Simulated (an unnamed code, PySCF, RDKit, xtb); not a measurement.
# C4H10Al+: a search for the lowest isomer, part 3 of 4

Only the formula C4H10Al+ is given (charge +1). Aim: find the structure of lowest free energy at 298.15 K, then its properties.

xtb, the unnamed code and PySCF; isolated molecules.

### Step 7. Vibrations and thermal terms

The lowest few in one piece go on as finalists (c826a, c716c, c960b drop out). Harmonic vibrations at B3LYP-D3(BJ)/def2-SVP test each finalist and give the zero-point energy and the thermal terms. The first, c364a:

Contents of input.yaml:

```yaml
basis:
  gaussian:
    orbitals: def2-SVP
crystal:
  periodic: [false, false, false]
  atoms:
    - symbol: C
      position_ang: [-0.923720, 1.227430, -0.121560]
    - symbol: C
      position_ang: [2.698823, 0.504648, 1.001674]
    - symbol: C
      position_ang: [-1.846272, 0.155621, 0.503442]
    - symbol: C
      position_ang: [-1.401771, -0.207123, 1.920373]
    - symbol: Al
      position_ang: [0.885353, 0.832109, 0.464032]
    - symbol: H
      position_ang: [-1.004898, 1.297957, -1.218967]
    - symbol: H
      position_ang: [-1.153454, 2.236516, 0.272536]
    - symbol: H
      position_ang: [2.843064, 0.780919, 2.060563]
    - symbol: H
      position_ang: [2.950331, -0.563903, 0.885824]
    - symbol: H
      position_ang: [3.399801, 1.095830, 0.387638]
    - symbol: H
      position_ang: [-2.882686, 0.528835, 0.518780]
    - symbol: H
      position_ang: [-1.851494, -0.745540, -0.130019]
    - symbol: H
      position_ang: [-1.432804, 0.659916, 2.601455]
    - symbol: H
      position_ang: [-2.002193, -1.009331, 2.374365]
    - symbol: H
      position_ang: [-0.352731, -0.608494, 1.927896]
hamiltonian:
  xc: {name: B3LYP}
  dispersion: d3bj
scf:
  lower_state_search: "off"
phonons: {}
total_charge: 1
```

Command:

```sh
$ dft run input.yaml --threads 2 --pin off --max-ram 4350MiB --events-out events.jsonl --progress --plain --runs-dir runs
```

Output (excerpt; [...] marks lines left out):

```text
Warning: RAYON_NUM_THREADS=2 ignored (pool sized by the plan → 2); use --threads N
Functional definition: B3LYP
  name "B3LYP"
[...]
1376 factors; integrals over basis functions are off by at most 4.1e-4 eV
[...]
mean field -10896.78855318 eV, -400.4495932209 hartree, gradient 3.5e-6 eV, S^2 0.000000; 0 other end points of the search recorded, 0 dependent functions left out
[...]
Atom 12 at    -1.432804     0.659916     2.601455 Å, force    -0.000057    -0.000116    -0.000268 eV/Å
Atom 13 at    -2.002193    -1.009331     2.374365 Å, force    -0.000168     0.000058    -0.000085 eV/Å
Atom 14 at    -0.352731    -0.608494     1.927896 Å, force     0.000119     0.000077     0.000112 eV/Å
Dipole moment:     0.487743     0.157242    -0.126304 e Å
[...]
Checks for a lower state left out: stability, starts, cluster_reference, orbital_swaps, neighbouring_geometries, increment
```

Wall time 3 min (2 threads of Arm Neoverse V2, shared host).

### Step 8. Thermal terms of the finalists

At 298.15 K and 1 atm, ideal gas, rigid rotor and harmonic oscillator:

| label | SMILES | spin | point group | lowest mode (cm⁻¹) | zero-point (kcal/mol) | G − E (kcal/mol) |
| --- | --- | --- | --- | --- | --- | --- |
| c364a | CC[CH2][Al+][CH3] | singlet | C1 | 47 | 79.9 | 58.6 |
| c997a | CC[CH2][Al+][CH3] | singlet | C1 | 21 | 80.2 | 58.4 |
| c924a | [CH3][Al+][CH](C)C | singlet | Cs | 24 | 80.1 | 58.7 |

Chiral structures get −RT ln 2 for their mirror image.

### Step 9. The final energy

Each finalist gets a single point at CCSD(T)/def2-SVP + MP2/def2-TZVPP - MP2/def2-SVP.

c364a, CCSD(T)/def2-SVP:

Contents of input.yaml:

```yaml
basis:
  gaussian: {orbitals: def2-SVP}
crystal:
  periodic: [false, false, false]
  atoms:
    - {symbol: C, position_ang: [-0.923720, 1.227430, -0.121560]}
    - {symbol: C, position_ang: [2.698823, 0.504648, 1.001674]}
    - {symbol: C, position_ang: [-1.846272, 0.155621, 0.503442]}
    - {symbol: C, position_ang: [-1.401771, -0.207123, 1.920373]}
    - {symbol: Al, position_ang: [0.885353, 0.832109, 0.464032]}
    - {symbol: H, position_ang: [-1.004898, 1.297957, -1.218967]}
    - {symbol: H, position_ang: [-1.153454, 2.236516, 0.272536]}
    - {symbol: H, position_ang: [2.843064, 0.780919, 2.060563]}
    - {symbol: H, position_ang: [2.950331, -0.563903, 0.885824]}
    - {symbol: H, position_ang: [3.399801, 1.095830, 0.387638]}
    - {symbol: H, position_ang: [-2.882686, 0.528835, 0.518780]}
    - {symbol: H, position_ang: [-1.851494, -0.745540, -0.130019]}
    - {symbol: H, position_ang: [-1.432804, 0.659916, 2.601455]}
    - {symbol: H, position_ang: [-2.002193, -1.009331, 2.374365]}
    - {symbol: H, position_ang: [-0.352731, -0.608494, 1.927896]}
total_charge: 1
correlation: {method: ccsd_t, frozen_orbitals: {H: 0, C: 1, Al: 5}}
```

Command:

```sh
$ dft run input.yaml --threads 2 --pin off --max-ram 4350MiB --events-out events.jsonl --progress --plain --runs-dir runs
```

Output (excerpt; [...] marks lines left out):

```text
Warning: RAYON_NUM_THREADS=2 ignored (pool sized by the plan → 2); use --threads N
Functional definition: HF
  name "HF"
[...]
1269 factors; integrals over basis functions are off by at most 1.2e-3 eV
[...]
mean field -10851.44308354 eV, -398.7831779478 hartree, gradient 2.0e-6 eV, S^2 0.000000; 0 other end points of the search recorded, 0 dependent functions left out
9 core orbitals not correlated: weight in the atoms' cores, before any rotation towards them, 1.000 or more for the frozen orbitals, at most 0.000 for the correlated occupied ones
reference -10851.44308354 eV, -398.7831779478 hartree; 14, 14 occupied and 101, 101 virtual orbitals, 1269 factors
second order -17.05934214 eV of doubles, -0.00000000 eV of singles
cycle   1  -18.25255123 eV  change    -1.2e0 eV  update   8.6e-2
[...]
cycle   9  -18.81306336 eV  change    4.9e-6 eV  update   1.3e-5
perturbative correction -0.57757096 eV, -0.0212253412 hartree
Total energy: -10870.83371786 eV, -399.4957706155 hartree
```

It took 12 s on 2 threads of Arm Neoverse V2, shared host; peak memory 0.72 GiB.

### Step 10. c364a at MP2/def2-TZVPP

input.yaml, as its differences from that of step 9:

```diff
@@ -1,3 +1 @@
-basis:
-  gaussian: {orbitals: def2-SVP}
 crystal:
@@ -20,3 +18,5 @@
     - {symbol: H, position_ang: [-0.352731, -0.608494, 1.927896]}
+basis:
+  gaussian: {orbitals: def2-TZVPP}
 total_charge: 1
-correlation: {method: ccsd_t, frozen_orbitals: {H: 0, C: 1, Al: 5}}
+correlation: {method: mp2, frozen_orbitals: {H: 0, C: 1, Al: 5}}
```

Command:

```sh
$ dft run input.yaml --threads 2 --pin off --max-ram 4350MiB --events-out events.jsonl --progress --plain --runs-dir runs
```

Output (excerpt; [...] marks lines left out):

```text
Warning: RAYON_NUM_THREADS=2 ignored (pool sized by the plan → 2); use --threads N
[... 2 set-up lines as earlier in the session ...]
[...]
1761 factors; integrals over basis functions are off by at most 1.1e-3 eV
[...]
mean field -10858.41150109 eV, -399.0392625693 hartree, gradient 4.2e-6 eV, S^2 0.000000; 0 other end points of the search recorded, 0 dependent functions left out
9 core orbitals not correlated: weight in the atoms' cores, before any rotation towards them, 1.000 or more for the frozen orbitals, at most 0.000 for the correlated occupied ones
reference -10858.41150109 eV, -399.0392625693 hartree; 14, 14 occupied and 283, 283 virtual orbitals, 1761 factors
second order -20.77394765 eV of doubles, -0.00000000 eV of singles
Total energy: -10879.18544874 eV, -399.8026910645 hartree
```

It took 6.6 s on 2 threads of Arm Neoverse V2, shared host; peak memory 0.85 GiB.

### Step 11. c997a at CCSD(T)/def2-SVP

Contents of input.yaml:

```yaml
crystal:
  periodic: [false, false, false]
  atoms:
    - symbol: C
      position_ang: [1.126104, -0.280307, -1.548609]
    - symbol: C
      position_ang: [0.297116, 0.016246, -0.298783]
    - symbol: C
      position_ang: [-1.043569, -0.763699, -0.318421]
    - symbol: C
      position_ang: [-3.299345, -0.163322, 2.741088]
    - symbol: Al
      position_ang: [-2.189622, -0.475884, 1.208156]
    - symbol: H
      position_ang: [2.074137, 0.277653, -1.522794]
    - symbol: H
      position_ang: [1.366444, -1.352660, -1.621817]
    - symbol: H
      position_ang: [0.586265, 0.011870, -2.463085]
    - symbol: H
      position_ang: [0.102242, 1.100235, -0.233299]
    - symbol: H
      position_ang: [0.876401, -0.251950, 0.601095]
    - symbol: H
      position_ang: [-1.638554, -0.505800, -1.215704]
    - symbol: H
      position_ang: [-0.866084, -1.854617, -0.381691]
    - symbol: H
      position_ang: [-2.711519, 0.296303, 3.554415]
    - symbol: H
      position_ang: [-3.724644, -1.112188, 3.110856]
    - symbol: H
      position_ang: [-4.130737, 0.515494, 2.484195]
basis:
  gaussian: {orbitals: def2-SVP}
total_charge: 1
correlation: {method: ccsd_t, frozen_orbitals: {H: 0, C: 1, Al: 5}}
```

Command:

```sh
$ dft run input.yaml --threads 2 --pin off --max-ram 4350MiB --events-out events.jsonl --progress --plain --runs-dir runs
```

Output (excerpt; [...] marks lines left out):

```text
Warning: RAYON_NUM_THREADS=2 ignored (pool sized by the plan → 2); use --threads N
[... 2 set-up lines as earlier in the session ...]
[...]
1270 factors; integrals over basis functions are off by at most 1.3e-3 eV
[...]
mean field -10851.44887271 eV, -398.7833906959 hartree, gradient 2.8e-6 eV, S^2 0.000000; 0 other end points of the search recorded, 0 dependent functions left out
9 core orbitals not correlated: weight in the atoms' cores, before any rotation towards them, 1.000 or more for the frozen orbitals, at most 0.000 for the correlated occupied ones
reference -10851.44887271 eV, -398.7833906959 hartree; 14, 14 occupied and 101, 101 virtual orbitals, 1270 factors
second order -17.00651869 eV of doubles, -0.00000000 eV of singles
cycle   1  -18.20552114 eV  change    -1.2e0 eV  update   8.6e-2
[...]
cycle   9  -18.76736699 eV  change   -2.1e-6 eV  update   2.3e-5
perturbative correction -0.56854055 eV, -0.0208934799 hartree
Total energy: -10870.78478025 eV, -399.4939721916 hartree
```

Run time: 11 s. Hardware: 2 threads of Arm Neoverse V2, shared host; peak memory 0.71 GiB.

### Step 12. Putting it together

Energies in kcal/mol from c364a; G adds the thermal terms to the CCSD(T)/def2-SVP + MP2/def2-TZVPP - MP2/def2-SVP energy. The columns left of the relaxed level are at the tight-binding geometries.

| label | SMILES | spin | GFN2-xTB | HF/STO-3G | r2SCAN-D4/def2-SVP | B3LYP-D3(BJ)/def2-SVP | HF/def2-SVP | MP2/def2-SVP | CCSD(T)/def2-SVP + MP2/def2-TZVPP - MP2/def2-SVP | G | share at equilibrium | T1 |
| --- | --- | --- | --- | --- | --- | --- | --- | --- | --- | --- | --- | --- |
| c364a | CC[CH2][Al+][CH3] | singlet | 0.0 | 0.0 | 0.0 | 0.0 | 0.0 | 0.0 | 0.0 | 0.0 | 96.1 % | 0.009 |
| c997a | CC[CH2][Al+][CH3] | singlet | 2.3 | -0.9 | 1.8 | 1.9 | -0.1 | 1.1 | 2.1 | 1.9 | 3.8 % | 0.010 |
| c924a | [CH3][Al+][CH](C)C | singlet | 6.6 | 1.4 | 4.1 | 3.7 | 2.9 | 3.2 | 4.2 | 4.4 | 0.1 % | 0.010 |

Lowest found: c364a, `CC[CH2][Al+][CH3]`, a singlet of point group C1. Bond lengths: C1–C3 1.546 Å, C3–C4 1.529 Å, C1–Al5 1.942 Å, C2–Al5 1.920 Å, C1–H6 1.103 Å, C1–H7 1.107 Å, C2–H8 1.104 Å, C2–H9 1.104 Å, C2–H10 1.104 Å, C3–H11 1.102 Å, C3–H12 1.102 Å, C4–H13 1.103 Å, C4–H14 1.100 Å, C4–H15 1.123 Å. Some angles: C1–C3–C4 111.4°, C3–C1–Al5 107.0°, C1–Al5–C2 177.6°, C1–C3–H11 109.4°, C1–C3–H12 109.7°, C4–C3–H11 109.9°, C4–C3–H12 109.9°, C3–C1–H6 113.7°, C3–C1–H7 111.3°, Al5–C1–H6 112.4°.

```xyz
15

C    -0.9237    1.2274   -0.1216
C     2.6988    0.5046    1.0017
C    -1.8463    0.1556    0.5034
C    -1.4018   -0.2071    1.9204
Al    0.8854    0.8321    0.4640
H    -1.0049    1.2980   -1.2190
H    -1.1535    2.2365    0.2725
H     2.8431    0.7809    2.0606
H     2.9503   -0.5639    0.8858
H     3.3998    1.0958    0.3876
H    -2.8827    0.5288    0.5188
H    -1.8515   -0.7455   -0.1300
H    -1.4328    0.6599    2.6015
H    -2.0022   -1.0093    2.3744
H    -0.3527   -0.6085    1.9279
```

### Step 13. Density, orbitals and dipole (PBE0/def2-SVPD)

Contents of input.yaml:

```yaml
crystal:
  periodic: [false, false, false]
  atoms:
    - {symbol: C, position_ang: [-0.923720, 1.227430, -0.121560]}
    - {symbol: C, position_ang: [2.698823, 0.504648, 1.001674]}
    - {symbol: C, position_ang: [-1.846272, 0.155621, 0.503442]}
    - {symbol: C, position_ang: [-1.401771, -0.207123, 1.920373]}
    - {symbol: Al, position_ang: [0.885353, 0.832109, 0.464032]}
    - {symbol: H, position_ang: [-1.004898, 1.297957, -1.218967]}
    - {symbol: H, position_ang: [-1.153454, 2.236516, 0.272536]}
    - {symbol: H, position_ang: [2.843064, 0.780919, 2.060563]}
    - {symbol: H, position_ang: [2.950331, -0.563903, 0.885824]}
    - {symbol: H, position_ang: [3.399801, 1.095830, 0.387638]}
    - {symbol: H, position_ang: [-2.882686, 0.528835, 0.518780]}
    - {symbol: H, position_ang: [-1.851494, -0.745540, -0.130019]}
    - {symbol: H, position_ang: [-1.432804, 0.659916, 2.601455]}
    - {symbol: H, position_ang: [-2.002193, -1.009331, 2.374365]}
    - {symbol: H, position_ang: [-0.352731, -0.608494, 1.927896]}
basis:
  gaussian:
    orbitals: def2-SVPD
total_charge: 1
hamiltonian:
  xc: pbe0
output: {forces: true, orbitals: {seedname: orbitals}}
```

Command:

```sh
$ dft run input.yaml --threads 2 --pin off --max-ram 4350MiB --events-out events.jsonl --progress --plain --runs-dir runs
```

Output (excerpt; [...] marks lines left out):

```text
Warning: RAYON_NUM_THREADS=2 ignored (pool sized by the plan → 2); use --threads N
Functional definition: PBE0
  name "PBE0"
[...]
1561 factors; their error is unknown
[...]
mean field -10887.93952596 eV, -400.1243974684 hartree, gradient 7.5e-6 eV, S^2 0.000000; 0 other end points of the search recorded, 0 dependent functions left out
[...]
reference -10887.93956714 eV, -400.1243989817 hartree; 23, 23 occupied and 161, 161 virtual orbitals, 1561 factors
[...]
Atom 10 at    -2.882686     0.528835     0.518780 Å, force     0.066076    -0.020981     0.008889 eV/Å
Atom 11 at    -1.851494    -0.745540    -0.130019 Å, force    -0.008651     0.058617     0.046409 eV/Å
Atom 12 at    -1.432804     0.659916     2.601455 Å, force    -0.000823    -0.043804    -0.050517 eV/Å
Atom 13 at    -2.002193    -1.009331     2.374365 Å, force     0.047455     0.044825    -0.041176 eV/Å
Atom 14 at    -0.352731    -0.608494     1.927896 Å, force    -0.029109     0.010568     0.000831 eV/Å
Dipole moment:     0.471933     0.149391    -0.117805 e Å
```

Run time: 5.1 s. Hardware: 2 threads of Arm Neoverse V2, shared host.

### Step 14. Frequencies after a tight-binding relaxation (GFN2-xTB)

Contents of start.xyz:

```xyz
15
c364a
C     -0.923720     1.227430    -0.121560
C      2.698823     0.504648     1.001674
C     -1.846272     0.155621     0.503442
C     -1.401771    -0.207123     1.920373
Al     0.885353     0.832109     0.464032
H     -1.004898     1.297957    -1.218967
H     -1.153454     2.236516     0.272536
H      2.843064     0.780919     2.060563
H      2.950331    -0.563903     0.885824
H      3.399801     1.095830     0.387638
H     -2.882686     0.528835     0.518780
H     -1.851494    -0.745540    -0.130019
H     -1.432804     0.659916     2.601455
H     -2.002193    -1.009331     2.374365
H     -0.352731    -0.608494     1.927896
```

Command:

```sh
$ xtb start.xyz --gfn 2 --ohess tight --chrg 1
```

Output (excerpt; [...] marks lines left out):

```text
[...]
         ::                     SUMMARY                     ::
         :::::::::::::::::::::::::::::::::::::::::::::::::::::
         :: total energy             -14.278325873682 Eh    ::
         :: gradient norm              0.000164533409 Eh/a0 ::
         :: HOMO-LUMO gap              3.233523684413 eV    ::
         ::.................................................::
         :: SCC energy               -14.485954575262 Eh    ::
         :: -> isotropic ES            0.098184083043 Eh    ::
         :: -> anisotropic ES         -0.022085331398 Eh    ::
         :: -> anisotropic XC         -0.008957398460 Eh    ::
         :: -> dispersion             -0.006574856748 Eh    ::
         :: repulsion energy           0.207628701579 Eh    ::
         :: add. restraining           0.000000000000 Eh    ::
         :: total charge               1.000000000000 e     ::
         :::::::::::::::::::::::::::::::::::::::::::::::::::::
[...]
          | TOTAL ENERGY              -14.278325873653 Eh   |
          | TOTAL ENTHALPY            -14.145748867770 Eh   |
          | TOTAL FREE ENERGY         -14.187489659240 Eh   |
          | GRADIENT NORM               0.000164687839 Eh/α |
[...]
```

(Part 3 of 4 ends here.)
